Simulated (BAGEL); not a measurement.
**C3H12GaN (SMILES C[Ga-](C)(C)[NH3+]) at HF/3-21G (density fitting with cc-pvqz-jkfit)**

What is the vertical singlet–triplet gap of C3H12GaN at HF/3-21G (density fitting with cc-pvqz-jkfit)? 

Program for the calculation: BAGEL 1.2.2.

2 further runs of the same task are left out: 2 set aside as unsound or not needed.

**1. The molecule**

The species is C3H12GaN (17 atoms), meant as a singlet with charge 0. SMILES: `C[Ga-](C)(C)[NH3+]`. The shape is that of a PBE0-D4/def2-TZVP optimisation.

Bond lengths: C1–Ga2 1.995 Å, Ga2–C3 1.995 Å, Ga2–C4 1.995 Å, Ga2–N5 2.185 Å, C1–H6 1.094 Å, C1–H7 1.094 Å, C1–H8 1.094 Å, C3–H9 1.094 Å, C3–H10 1.094 Å, C3–H11 1.094 Å, C4–H12 1.094 Å, C4–H13 1.094 Å, C4–H14 1.094 Å, N5–H15 1.013 Å, N5–H16 1.013 Å, N5–H17 1.013 Å. Some angles: C1–Ga2–C3 117.9°, C1–Ga2–C4 117.9°, C1–Ga2–N5 98.5°, C3–Ga2–C4 117.9°, C3–Ga2–N5 98.5°, C4–Ga2–N5 98.5°, Ga2–C1–H6 110.3°, Ga2–C1–H7 112.2°, Ga2–C1–H8 112.2°, Ga2–C3–H9 112.2°.

**2. The energy at HF/3-21G (density fitting with cc-pvqz-jkfit)**

input.json

```json
{ "bagel": [

{
  "title": "molecule",
  "basis": "3-21g",
  "df_basis": "cc-pvqz-jkfit",
  "angstrom": "true",
  "geometry": [
    { "atom": "C", "xyz": [   -0.724690,    0.767350,   -1.780960 ] },
    { "atom": "Ga", "xyz": [    0.155500,   -0.156590,   -0.247090 ] },
    { "atom": "C", "xyz": [    2.027140,    0.365110,    0.206730 ] },
    { "atom": "C", "xyz": [   -0.422310,   -2.018890,    0.176160 ] },
    { "atom": "N", "xyz": [   -0.870130,    0.876400,    1.382070 ] },
    { "atom": "H", "xyz": [   -0.337770,    0.382760,   -2.729300 ] },
    { "atom": "H", "xyz": [   -0.538820,    1.845740,   -1.776900 ] },
    { "atom": "H", "xyz": [   -1.807520,    0.609810,   -1.793330 ] },
    { "atom": "H", "xyz": [    2.328700,    0.007070,    1.195860 ] },
    { "atom": "H", "xyz": [    2.727720,   -0.067300,   -0.513810 ] },
    { "atom": "H", "xyz": [    2.173270,    1.449260,    0.179340 ] },
    { "atom": "H", "xyz": [   -0.082930,   -2.343380,    1.164610 ] },
    { "atom": "H", "xyz": [   -0.002060,   -2.721570,   -0.549520 ] },
    { "atom": "H", "xyz": [   -1.509750,   -2.134500,    0.136040 ] },
    { "atom": "H", "xyz": [   -0.554260,    0.531670,    2.281190 ] },
    { "atom": "H", "xyz": [   -1.871800,    0.734050,    1.323650 ] },
    { "atom": "H", "xyz": [   -0.690280,    1.873060,    1.345280 ] }
  ]
},
{
  "title": "hf"
},
{
  "title": "print",
  "file": "orbitals.molden",
  "orbitals": "true"
}

]}
```

Launch:

```bash
$ BAGEL_NUM_THREADS=1 BAGEL input.json > input.out
```

The program printed:

```text
* using 1 threads per process

  ===============================================================
  ===============================================================

  *** Geometry ***

  { "atom" : "C", "xyz" : [     -1.369466,      1.450081,     -3.365527 ] },
  { "atom" : "Ga", "xyz" : [      0.293852,     -0.295912,     -0.466932 ] },
  { "atom" : "C", "xyz" : [      3.830739,      0.689958,      0.390663 ] },
  { "atom" : "C", "xyz" : [     -0.798050,     -3.815149,      0.332894 ] },
  { "atom" : "N", "xyz" : [     -1.644307,      1.656156,      2.611734 ] },
  { "atom" : "H", "xyz" : [     -0.638293,      0.723312,     -5.157630 ] },
  { "atom" : "H", "xyz" : [     -1.018222,      3.487943,     -3.357854 ] },
  { "atom" : "H", "xyz" : [     -3.415718,      1.152374,     -3.388903 ] },
  { "atom" : "H", "xyz" : [      4.400605,      0.013360,      2.259848 ] },
  { "atom" : "H", "xyz" : [      5.154644,     -0.127179,     -0.970960 ] },
  { "atom" : "H", "xyz" : [      4.106885,      2.738704,      0.338903 ] },
  { "atom" : "H", "xyz" : [     -0.156715,     -4.428346,      2.200794 ] },
  { "atom" : "H", "xyz" : [     -0.003893,     -5.143022,     -1.038442 ] },
  { "atom" : "H", "xyz" : [     -2.853014,     -4.033620,      0.257078 ] },
  { "atom" : "H", "xyz" : [     -1.047400,      1.004711,      4.310824 ] },
  { "atom" : "H", "xyz" : [     -3.537189,      1.387153,      2.501336 ] },
  { "atom" : "H", "xyz" : [     -1.304440,      3.539570,      2.542211 ] },

  Number of auxiliary basis functions:     1254

  Since a DF basis is specified, we compute 2- and 3-index integrals:
    o Being stored without compression. Storage requirement is 0.067 GB

  Number of basis functions:       82
  Number of electrons      :       68

    * METHOD: MOLECULE                             3.58

  *** RHF ***

  === Nuclear Repulsion ===
   393.1691316928

      * DIIS with orbital gradients will be used.

  === RHF iteration (3-21g) ===
      0      -2087.79254165          0.01924968           0.54
      1      -2087.95488732          0.00695885           0.46
      2      -2087.97993822          0.00114845           0.47
      3      -2087.98089910          0.00022258           0.47
      4      -2087.98093235          0.00004241           0.46
      5      -2087.98093544          0.00000775           0.52
      6      -2087.98093555          0.00000217           0.48
      7      -2087.98093556          0.00000039           0.46
      8      -2087.98093556          0.00000006           0.46
      9      -2087.98093556          0.00000003           0.46
     10      -2087.98093556          0.00000001           0.46
    * SCF iteration converged.

    * Permanent dipole moment:
           (    0.950832,    -0.957655,    -1.510320) a.u.

    * METHOD: HF                                   6.15

    * METHOD: PRINT                                0.01

  ===============================================================
```

Run time: 10 s. Hardware: 1 thread of Intel Xeon Platinum 8259CL at 2.50GHz (Skylake/Cascade Lake), shared host; peak memory 0.32 GiB.

**3. The triplet, same level**

calc.json

```json
{ "bagel" : [

{
  "title" : "molecule",
  "basis" : "3-21g",
  "df_basis" : "cc-pvqz-jkfit",
  "angstrom" : true,
  "geometry" : [
    { "atom" : "C", "xyz" : [      -0.724690,       0.767350,      -1.780960 ] },
    { "atom" : "Ga", "xyz" : [       0.155500,      -0.156590,      -0.247090 ] },
    { "atom" : "C", "xyz" : [       2.027140,       0.365110,       0.206730 ] },
    { "atom" : "C", "xyz" : [      -0.422310,      -2.018890,       0.176160 ] },
    { "atom" : "N", "xyz" : [      -0.870130,       0.876400,       1.382070 ] },
    { "atom" : "H", "xyz" : [      -0.337770,       0.382760,      -2.729300 ] },
    { "atom" : "H", "xyz" : [      -0.538820,       1.845740,      -1.776900 ] },
    { "atom" : "H", "xyz" : [      -1.807520,       0.609810,      -1.793330 ] },
    { "atom" : "H", "xyz" : [       2.328700,       0.007070,       1.195860 ] },
    { "atom" : "H", "xyz" : [       2.727720,      -0.067300,      -0.513810 ] },
    { "atom" : "H", "xyz" : [       2.173270,       1.449260,       0.179340 ] },
    { "atom" : "H", "xyz" : [      -0.082930,      -2.343380,       1.164610 ] },
    { "atom" : "H", "xyz" : [      -0.002060,      -2.721570,      -0.549520 ] },
    { "atom" : "H", "xyz" : [      -1.509750,      -2.134500,       0.136040 ] },
    { "atom" : "H", "xyz" : [      -0.554260,       0.531670,       2.281190 ] },
    { "atom" : "H", "xyz" : [      -1.871800,       0.734050,       1.323650 ] },
    { "atom" : "H", "xyz" : [      -0.690280,       1.873060,       1.345280 ] }
  ]
},

{
  "title" : "uhf",
  "nopen" : 2
},

{
  "title" : "print",
  "file" : "orbitals.molden",
  "orbitals" : true
}

]}
```

Launch:

```bash
$ BAGEL_NUM_THREADS=1 BAGEL calc.json > calc.out
```

The program printed:

```text
* using 1 threads per process

  ===============================================================
  ===============================================================

  *** Geometry ***

  { "atom" : "C", "xyz" : [     -1.369466,      1.450081,     -3.365527 ] },
  { "atom" : "Ga", "xyz" : [      0.293852,     -0.295912,     -0.466932 ] },
  { "atom" : "C", "xyz" : [      3.830739,      0.689958,      0.390663 ] },
  { "atom" : "C", "xyz" : [     -0.798050,     -3.815149,      0.332894 ] },
  { "atom" : "N", "xyz" : [     -1.644307,      1.656156,      2.611734 ] },
  { "atom" : "H", "xyz" : [     -0.638293,      0.723312,     -5.157630 ] },
  { "atom" : "H", "xyz" : [     -1.018222,      3.487943,     -3.357854 ] },
  { "atom" : "H", "xyz" : [     -3.415718,      1.152374,     -3.388903 ] },
  { "atom" : "H", "xyz" : [      4.400605,      0.013360,      2.259848 ] },
  { "atom" : "H", "xyz" : [      5.154644,     -0.127179,     -0.970960 ] },
  { "atom" : "H", "xyz" : [      4.106885,      2.738704,      0.338903 ] },
  { "atom" : "H", "xyz" : [     -0.156715,     -4.428346,      2.200794 ] },
  { "atom" : "H", "xyz" : [     -0.003893,     -5.143022,     -1.038442 ] },
  { "atom" : "H", "xyz" : [     -2.853014,     -4.033620,      0.257078 ] },
  { "atom" : "H", "xyz" : [     -1.047400,      1.004711,      4.310824 ] },
  { "atom" : "H", "xyz" : [     -3.537189,      1.387153,      2.501336 ] },
  { "atom" : "H", "xyz" : [     -1.304440,      3.539570,      2.542211 ] },

  Number of auxiliary basis functions:     1254

  Since a DF basis is specified, we compute 2- and 3-index integrals:
    o Being stored without compression. Storage requirement is 0.067 GB

  Number of basis functions:       82
  Number of electrons      :       68

    * METHOD: MOLECULE                             3.57

  *** Open-shell HF ***

  === Nuclear Repulsion ===
   393.1691316928

      * DIIS with orbital gradients will be used.

  === UHF iteration (3-21g) ===
      0      -2087.49929602          0.03488585           1.08
      1      -2087.65249552          0.01471768           0.90
      2      -2087.67997459          0.00760686           0.94
      3      -2087.68891174          0.00133296           0.92
      4      -2087.69239030          0.00098556           0.90
      5      -2087.69516882          0.00088321           0.90
      6      -2087.69888901          0.00075959           0.90
      7      -2087.70211560          0.00064875           0.99
      8      -2087.70598470          0.00042237           0.94
      9      -2087.70756536          0.00045518           0.92
     10      -2087.70817600          0.00041002           0.90
     11      -2087.70980452          0.00028478           0.90
     12      -2087.71070514          0.00019726           0.89
     13      -2087.71053987          0.00016265           0.93
     14      -2087.71082603          0.00008142           0.89
     15      -2087.71090331          0.00006718           0.90
     16      -2087.71093211          0.00002689           0.88
     17      -2087.71093301          0.00001699           0.99
     18      -2087.71093396          0.00000584           0.94
     19      -2087.71093406          0.00000265           0.89
     20      -2087.71093408          0.00000159           0.94
     21      -2087.71093408          0.00000126           0.91
     22      -2087.71093408          0.00000102           0.89
     23      -2087.71093409          0.00000081           0.90
     24      -2087.71093409          0.00000059           0.91
     25      -2087.71093410          0.00000035           0.95
     26      -2087.71093410          0.00000020           0.93
     27      -2087.71093410          0.00000011           0.95
     28      -2087.71093410          0.00000007           0.99
     29      -2087.71093410          0.00000004           0.91
     30      -2087.71093410          0.00000002           0.92
     31      -2087.71093410          0.00000001           0.95
     32      -2087.71093410          0.00000001           0.93
    * SCF iteration converged.

    * S^2 (UHF) is 2.0114

    * Permanent dipole moment:
           (    1.949984,    -0.716269,    -2.845364) a.u.

    * METHOD: UHF                                 31.43

    * METHOD: PRINT                                0.03

  ===============================================================
```

Run time: 35 s. Hardware: 1 thread of Intel Xeon Platinum 8259CL at 2.50GHz (Skylake/Cascade Lake), shared host; peak memory 0.32 GiB.

**4. What came out**

At HF/3-21G (density fitting with cc-pvqz-jkfit):

```
                                        quantity           value
                           singlet: total energy  -2087.98094 Eh
                          singlet: dipole moment          5.15 D
                            singlet: HOMO energy        -9.38 eV
                            singlet: LUMO energy         4.61 eV
                          singlet: HOMO–LUMO gap        13.99 eV
                           triplet: total energy  -2087.71093 Eh
                          triplet: dipole moment          8.95 D
                                   triplet: ⟨S²⟩           2.011
vertical energy of the triplet above the singlet        7.347 eV
```

**Reading.** At this shape the triplet lies 7.35 eV (709 kJ/mol) above the singlet.
